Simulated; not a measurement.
# F3HOSi: molecular dynamics

The plan is to follow the molecule's vibrations and see whether its bonds hold. The start is relaxed first. Runs: 250 steps of 0.5 fs under a Nosé-Hoover thermostat at 1000 K; 250 steps of 0.25 fs under a Nosé-Hoover thermostat at 100 K. SMILES of the start: O[Si](F)(F)F.

Method: RKS BLYP-D4/def2-SVP.

### Step 1. The structure to begin with

Bond lengths: Si1–O2 1.680 Å, O2–H3 1.010 Å, Si1–F4 1.590 Å, Si1–F5 1.589 Å, Si1–F6 1.589 Å. Angles: Si1–O2–H3 109.5°, O2–Si1–F4 109.5°, O2–Si1–F5 109.5°, O2–Si1–F6 109.5°, F4–Si1–F5 109.5°, F4–Si1–F6 109.5°, F5–Si1–F6 109.5°.

Structure file:

```xyz
6

Si    0.0000    0.0000    0.0000
O     0.0000    0.0000    1.6800
H    -0.9095   -0.2814    2.0171
F     1.4994    0.0000   -0.5295
F    -0.7489    1.2974   -0.5295
F    -0.7489   -1.2974   -0.5295
```

### Step 2. Relaxing the start

Contents of input.yaml:

```yaml
crystal:
  periodic: [false, false, false]
  atoms:
    - { symbol: Si, position_ang: [0.0, 0.0, 0.0] }
    - { symbol: O, position_ang: [0.0, 0.0, 1.68] }
    - { symbol: H, position_ang: [-0.9095, -0.2814, 2.0171] }
    - { symbol: F, position_ang: [1.4994, 0.0, -0.5295] }
    - { symbol: F, position_ang: [-0.7489, 1.2974, -0.5295] }
    - { symbol: F, position_ang: [-0.7489, -1.2974, -0.5295] }
basis:
  gaussian: { orbitals: def2-SVP }
hamiltonian:
  xc: blyp
  dispersion: d4
relax:
  f_tol: 0.02
  max_steps: 40
```

Launch:

```bash
$ dft run input.yaml --threads 2 --pin off --max-ram 3072MiB --backend cpu --events-out ev --progress --plain --runs-dir out
```

Output, cut to the lines that bear on the results:

```text
Warning: RAYON_NUM_THREADS=2 ignored (pool sized by the plan → 2); use --threads N
[...]
Functional definition: BLYP
[...]
841 factors; their error is unknown
[...]
mean field -18086.03049172 eV, -664.6493614191 hartree, gradient 4.6e-5 eV, S^2 0.000000; 0 other end points of the search recorded, 0 dependent functions left out
[...]
reference -18086.03073195 eV, -664.6493702474 hartree; 25, 25 occupied and 54, 54 virtual orbitals, 841 factors
relax step   1: F+E_penalty+E_count = -18086.27126341 eV  Δ(F+E_penalty+E_count) = +0.000e0 eV  max|allowed force component| = 2.105e0 eV/Å  Δτ_max = 0.0000 Å  (25 SCF iters, accepted)
[...]
relax step   4: F+E_penalty+E_count = -18086.37240039 eV  Δ(F+E_penalty+E_count) = -1.449e-3 eV  max|allowed force component| = 2.683e-1 eV/Å  Δτ_max = 0.0350 Å  (25 SCF iters, accepted)
[...]
relax step   7: F+E_penalty+E_count = -18086.37834664 eV  Δ(F+E_penalty+E_count) = -7.781e-4 eV  max|allowed force component| = 3.020e-2 eV/Å  Δτ_max = 0.0175 Å  (25 SCF iters, accepted)
[...]
relax step  10: F+E_penalty+E_count = -18086.37885010 eV  Δ(F+E_penalty+E_count) = -9.164e-5 eV  max|allowed force component| = 2.706e-2 eV/Å  Δτ_max = 0.0222 Å  (24 SCF iters, accepted)
[...]
relax step  11: F+E_penalty+E_count = -18086.37885963 eV  Δ(F+E_penalty+E_count) = -9.536e-6 eV  max|allowed force component| = 2.235e-2 eV/Å  Δτ_max = 0.0046 Å  (26 SCF iters, accepted)
[...]
relax step  12: F+E_penalty+E_count = -18086.37887296 eV  Δ(F+E_penalty+E_count) = -1.333e-5 eV  max|allowed force component| = 4.395e-4 eV/Å  Δτ_max = 0.0035 Å  (23 SCF iters, accepted)
841 factors; their error is unknown
[...]
mean field -18086.13914063 eV, -664.6533541927 hartree, gradient 8.7e-6 eV, S^2 0.000000; 1 other end points of the search recorded, 0 dependent functions left out
[...]
reference -18086.13937796 eV, -664.6533629144 hartree; 25, 25 occupied and 54, 54 virtual orbitals, 841 factors
Total energy: -18086.37911029 eV, -664.6621729152 hartree
Atom 0 at    -0.019702    -0.028488     0.014648 Å, force     0.000440    -0.000086    -0.000159 eV/Å
Atom 1 at    -0.006760    -0.102643     1.652874 Å, force    -0.000044    -0.000232    -0.000101 eV/Å
Atom 2 at    -0.861909    -0.143618     2.117223 Å, force    -0.000013     0.000334     0.000109 eV/Å
Atom 3 at     1.510578     0.018980    -0.478417 Å, force    -0.000164     0.000032     0.000139 eV/Å
Atom 4 at    -0.785932     1.281635    -0.540389 Å, force    -0.000183    -0.000097     0.000132 eV/Å
Atom 5 at    -0.744174    -1.307267    -0.657339 Å, force    -0.000036     0.000049    -0.000119 eV/Å
Dipole moment:    -0.306960    -0.022749     0.345288 e Å
```

Run time: 15 s. Hardware: 2 threads of Arm Neoverse V1, shared host; peak memory 0.14 GiB.

The steps of the relaxation:

| step | energy from step 1 (eV) | largest force component (eV/Å) |
| --- | --- | --- |
| 1 | 0.0000 | 2.1055 |
| 2 | -0.0644 | 1.3314 |
| 3 | -0.0997 | 0.1681 |
| 4 | -0.1011 | 0.2683 |
| 5 | -0.1063 | 0.0998 |
| 6x | -0.1054 | 0.2140 |
| 7 | -0.1071 | 0.0302 |
| 8 | -0.1075 | 0.0045 |
| 9x | -0.1054 | 0.3724 |
| 10 | -0.1076 | 0.0271 |
| 11 | -0.1076 | 0.0223 |
| 12 | -0.1076 | 0.0004 |

Step 1 is the start. 2 steps were tried and not accepted (6, 9; marked x where the table lists them).

After: Bond lengths: Si1–O2 1.640 Å, O2–H3 0.974 Å, Si1–F4 1.608 Å, Si1–F5 1.616 Å, Si1–F6 1.616 Å. Angles: Si1–O2–H3 118.1°, O2–Si1–F4 107.5°, O2–Si1–F5 112.6°, O2–Si1–F6 112.5°, F4–Si1–F5 108.8°, F4–Si1–F6 108.8°, F5–Si1–F6 106.6°.

### Step 3. Run 1

250 steps of 0.5 fs under a Nosé-Hoover thermostat at 1000 K, from the relaxed start.

Contents of input.yaml:

```yaml
crystal:
  periodic: [false, false, false]
  atoms:
    - { symbol: Si, position_ang: [-0.019702, -0.028488, 0.014648] }
    - { symbol: O, position_ang: [-0.00676, -0.102643, 1.652874] }
    - { symbol: H, position_ang: [-0.861909, -0.143618, 2.117223] }
    - { symbol: F, position_ang: [1.510578, 0.01898, -0.478417] }
    - { symbol: F, position_ang: [-0.785932, 1.281635, -0.540389] }
    - { symbol: F, position_ang: [-0.744174, -1.307267, -0.657339] }
basis:
  gaussian: { orbitals: def2-SVP }
hamiltonian:
  xc: blyp
  dispersion: d4
md:
  timestep: 0.5
  n_steps: 250
  ensemble: nvt_nose_hoover
  temperature: 1000.0
  initial_velocities: maxwell_boltzmann
  seed: 94136
  nose_hoover: { tau: 50.0, chain_length: 1 }
```

Launch:

```bash
$ dft run input.yaml --threads 2 --pin off --max-ram 3072MiB --backend cpu --events-out ev --progress --plain --runs-dir out
```

Output, cut to the lines that bear on the results:

```text
Warning: RAYON_NUM_THREADS=2 ignored (pool sized by the plan → 2); use --threads N
[...]
Functional definition: BLYP
[...]
841 factors; their error is unknown
[...]
mean field -18086.13914168 eV, -664.6533542312 hartree, gradient 6.2e-5 eV, S^2 0.000000; 0 other end points of the search recorded, 0 dependent functions left out
[...]
reference -18086.13937862 eV, -664.6533629386 hartree; 25, 25 occupied and 54, 54 virtual orbitals, 841 factors
md step     0: t =     0.00 fs  T =  1000.0 K  F+E_penalty+E_count = -18086.37887401 eV  E_kin = 0.517040 eV  conserved = -18085.86183401 eV  (25 SCF iters)
[...]
md step    18: t =     9.00 fs  T =   507.5 K  F+E_penalty+E_count = -18086.12242495 eV  E_kin = 0.262411 eV  conserved = -18085.86144870 eV  (26 SCF iters, 3 dispersion substeps)
[...]
md step    36: t =    18.00 fs  T =   417.8 K  F+E_penalty+E_count = -18086.06783441 eV  E_kin = 0.216024 eV  conserved = -18085.86163712 eV  (25 SCF iters, 3 dispersion substeps)
[...]
md step    54: t =    27.00 fs  T =   156.0 K  F+E_penalty+E_count = -18085.92553964 eV  E_kin = 0.080653 eV  conserved = -18085.86150455 eV  (29 SCF iters, 3 dispersion substeps)
[...]
md step    70: t =    35.00 fs  T =   472.7 K  F+E_penalty+E_count = -18086.07148604 eV  E_kin = 0.244423 eV  conserved = -18085.86160296 eV  (28 SCF iters, 3 dispersion substeps)
md step    71: t =    35.50 fs  T =   487.2 K  F+E_penalty+E_count = -18086.07707202 eV  E_kin = 0.251910 eV  conserved = -18085.86161140 eV  (28 SCF iters, 3 dispersion substeps)
```

### Step 4. The log goes on: dynamics from the start

Output, continued, cut to the lines that bear on the results:

```text
md step    72: t =    36.00 fs  T =   499.8 K  F+E_penalty+E_count = -18086.08158911 eV  E_kin = 0.258423 eV  conserved = -18085.86160537 eV  (27 SCF iters, 3 dispersion substeps)
[...]
md step    94: t =    47.00 fs  T =  1014.3 K  F+E_penalty+E_count = -18086.27875951 eV  E_kin = 0.524447 eV  conserved = -18085.86161528 eV  (24 SCF iters, 3 dispersion substeps)
[...]
md step   116: t =    58.00 fs  T =   689.5 K  F+E_penalty+E_count = -18086.01011409 eV  E_kin = 0.356493 eV  conserved = -18085.86136520 eV  (25 SCF iters, 3 dispersion substeps)
[...]
md step   138: t =    69.00 fs  T =   632.3 K  F+E_penalty+E_count = -18085.90038677 eV  E_kin = 0.326900 eV  conserved = -18085.86148147 eV  (28 SCF iters, 3 dispersion substeps)
[...]
md step   160: t =    80.00 fs  T =   525.6 K  F+E_penalty+E_count = -18085.79190072 eV  E_kin = 0.271745 eV  conserved = -18085.86138503 eV  (27 SCF iters, 3 dispersion substeps)
md step   161: t =    80.50 fs  T =   580.7 K  F+E_penalty+E_count = -18085.81659822 eV  E_kin = 0.300249 eV  conserved = -18085.86140685 eV  (28 SCF iters, 3 dispersion substeps)
```

### Step 5. The output, continued: dynamics from the start

Output, continued, cut to the lines that bear on the results:

```text
md step   162: t =    81.00 fs  T =   637.0 K  F+E_penalty+E_count = -18085.84146933 eV  E_kin = 0.329361 eV  conserved = -18085.86140562 eV  (28 SCF iters, 3 dispersion substeps)
[...]
md step   180: t =    90.00 fs  T =  1383.9 K  F+E_penalty+E_count = -18086.09075917 eV  E_kin = 0.715533 eV  conserved = -18085.86139678 eV  (24 SCF iters, 3 dispersion substeps)
[...]
md step   198: t =    99.00 fs  T =  1781.0 K  F+E_penalty+E_count = -18086.11761566 eV  E_kin = 0.920865 eV  conserved = -18085.86142715 eV  (24 SCF iters, 3 dispersion substeps)
[...]
md step   216: t =   108.00 fs  T =  1183.1 K  F+E_penalty+E_count = -18085.65662301 eV  E_kin = 0.611724 eV  conserved = -18085.86114687 eV  (28 SCF iters, 3 dispersion substeps)
[...]
md step   249: t =   124.50 fs  T =  1259.3 K  F+E_penalty+E_count = -18085.53774064 eV  E_kin = 0.651083 eV  conserved = -18085.86105429 eV  (24 SCF iters, 3 dispersion substeps)
[...]
md step   250: t =   125.00 fs  T =  1287.7 K  F+E_penalty+E_count = -18085.54684809 eV  E_kin = 0.665786 eV  conserved = -18085.86108373 eV  (27 SCF iters, 3 dispersion substeps)
Total energy: -18085.54708968 eV, -664.6315967216 hartree
Atom 0 at     0.100566    -0.099583     0.014474 Å, force    -2.906788     1.552595     2.694538 eV/Å
Atom 1 at    -0.221986     0.019387     1.773593 Å, force     1.123849    -0.802781    -2.516973 eV/Å
Atom 2 at    -0.100049    -0.749052     2.392542 Å, force     0.078880     0.463464    -0.802241 eV/Å
Atom 3 at     1.585132     0.105443    -0.559605 Å, force     0.214639    -0.563933     0.285853 eV/Å
Atom 4 at    -0.792364     1.126791    -0.560282 Å, force     0.649022     0.850433     0.278406 eV/Å
Atom 5 at    -0.849261    -1.204428    -0.672268 Å, force     0.840398    -1.499778     0.060416 eV/Å
Dipole moment:     0.298550    -0.424889     0.367184 e Å
```

Wall time 4.4 min (2 threads of Arm Neoverse V1, shared host); peak memory 0.14 GiB.

### Step 6. Frames and traces

One step in 18; energies are changes from step 0:

| time (fs) | T (K) | potential energy change (meV/atom) | conserved energy change (meV/atom) |
| --- | --- | --- | --- |
| 0.0 | 1000 | 0.0 | 0.00 |
| 9.0 | 508 | 42.7 | 0.06 |
| 18.0 | 418 | 51.8 | 0.03 |
| 27.0 | 156 | 75.6 | 0.05 |
| 36.0 | 500 | 49.5 | 0.04 |
| 45.0 | 866 | 26.5 | 0.04 |
| 54.0 | 935 | 35.2 | 0.05 |
| 63.0 | 720 | 64.5 | 0.05 |
| 72.0 | 432 | 100.1 | 0.08 |
| 81.0 | 637 | 89.6 | 0.07 |
| 90.0 | 1384 | 48.0 | 0.07 |
| 99.0 | 1781 | 43.5 | 0.07 |
| 108.0 | 1183 | 120.4 | 0.11 |
| 117.0 | 1050 | 144.8 | 0.09 |
| 125.0 | 1288 | 138.7 | 0.12 |

time (fs), T (K) and a bar:
```
      0.0       1000 ################
      5.5        669 ##########
     11.0        526 #######
     16.5        501 #######
     21.5        200 #
     27.0        156 
     32.5        385 ####
     38.0        540 #######
     43.5        749 ###########
     49.0       1112 ##################
     54.5        896 ##############
     60.0        659 ##########
     65.0        748 ###########
     70.5        539 #######
     76.0        272 ##
     81.5        694 ##########
     87.0       1235 ####################
     92.5       1470 #########################
     98.0       1735 ##############################
    103.5       1743 ##############################
    108.5       1114 ##################
    114.0        872 ##############
    119.5       1151 ###################
    125.0       1288 #####################
```

Maxima of the velocity power spectrum (cm⁻¹, relative height; resolution about 530 cm⁻¹): 330 (100), 930 (37).

### Step 7. Snapshots as a file

Positions (Å) and forces (eV/Å):

```xyz
6
time_fs=15.5 T=540 dE=0.2450
Si    0.050   -0.062    0.049   -0.668    0.497   -0.159
O    -0.140   -0.106    1.680    0.340   -0.070    0.192
H    -1.071    0.042    1.967    0.471   -0.076   -0.139
F     1.520    0.082   -0.591    0.160   -0.453    0.650
F    -0.742    1.202   -0.519   -0.418    1.194   -0.254
F    -0.777   -1.248   -0.631    0.116   -1.093   -0.290
6
time_fs=31.0 T=323 dE=0.3731
Si    0.060   -0.060    0.038   -1.146    0.163    0.592
O    -0.181   -0.127    1.746    0.867    0.075   -2.039
H    -1.095    0.205    1.874    0.075   -0.009    0.167
F     1.542    0.096   -0.633   -0.603   -0.553    0.973
F    -0.736    1.238   -0.518    0.015    0.241    0.134
F    -0.785   -1.291   -0.626    0.793    0.084    0.173
6
time_fs=47.0 T=1014 dE=0.1001
Si   -0.016   -0.038    0.032    0.454    0.492   -2.080
O    -0.109   -0.140    1.617    0.419   -0.201    1.584
H    -0.818    0.318    2.085   -0.226    0.199    0.226
F     1.501    0.042   -0.558   -0.486   -0.195    0.496
F    -0.736    1.319   -0.503   -0.102   -0.319    0.041
F    -0.706   -1.346   -0.609   -0.059    0.023   -0.266
6
time_fs=62.5 T=709 dE=0.3890
Si   -0.093    0.009   -0.060    0.629   -1.048    3.209
O    -0.014   -0.150    1.607   -0.472   -0.112   -0.768
H    -0.291    0.446    2.320   -0.167    0.192   -0.287
F     1.443   -0.043   -0.427    1.375    0.424   -1.073
F    -0.757    1.390   -0.492   -0.564    0.252   -0.621
F    -0.622   -1.401   -0.620   -0.801    0.293   -0.459
6
time_fs=78.0 T=341 dE=0.6712
Si   -0.123   -0.003    0.004    2.064   -0.060   -2.834
O     0.023   -0.156    1.593   -0.982    1.118    2.001
H     0.104    0.754    1.982   -0.050   -0.746    0.222
F     1.504   -0.087   -0.393   -1.374    0.785   -0.518
F    -0.829    1.454   -0.529    0.899   -2.437    0.719
F    -0.618   -1.415   -0.680   -0.558    1.340    0.411
6
time_fs=94.0 T=1531 dE=0.2891
Si   -0.015   -0.022   -0.023   -1.578   -0.431    3.722
O    -0.085   -0.084    1.714    0.022   -0.006   -2.081
H     0.484    0.573    2.176   -0.201   -0.259   -0.341
F     1.483   -0.042   -0.442    2.295    0.329   -0.895
F    -0.819    1.259   -0.512   -0.196    0.823   -0.494
F    -0.696   -1.287   -0.721   -0.341   -0.456    0.089
6
time_fs=109.5 T=994 dE=0.8352
Si    0.057   -0.086    0.119   -0.182    0.866   -6.127
O    -0.220    0.001    1.658    0.514   -0.412    2.701
H     0.580   -0.071    2.199    0.122   -0.042    0.714
F     1.605    0.053   -0.567   -1.912   -0.535    1.627
F    -0.819    1.106   -0.537    0.419    1.354    0.229
F    -0.816   -1.173   -0.737    1.038   -1.231    0.857
6
time_fs=125.0 T=1288 dE=0.8320
Si    0.101   -0.100    0.015   -2.907    1.553    2.695
O    -0.222    0.019    1.774    1.124   -0.803   -2.517
H    -0.100   -0.749    2.393    0.079    0.464   -0.802
F     1.585    0.105   -0.560    0.215   -0.564    0.286
F    -0.792    1.127   -0.560    0.649    0.850    0.278
F    -0.849   -1.204   -0.672    0.840   -1.500    0.060
```

Reading of run 1. Against a set 1000 K the second half averages 1057 K with a spread of 448 K. The conserved energy strays from its start by at most 0.16 meV/atom, 0.2 % of the mean kinetic energy, which is good for a step of 0.5 fs. No bond forms or breaks.

(Continued in part 2 of 2.)
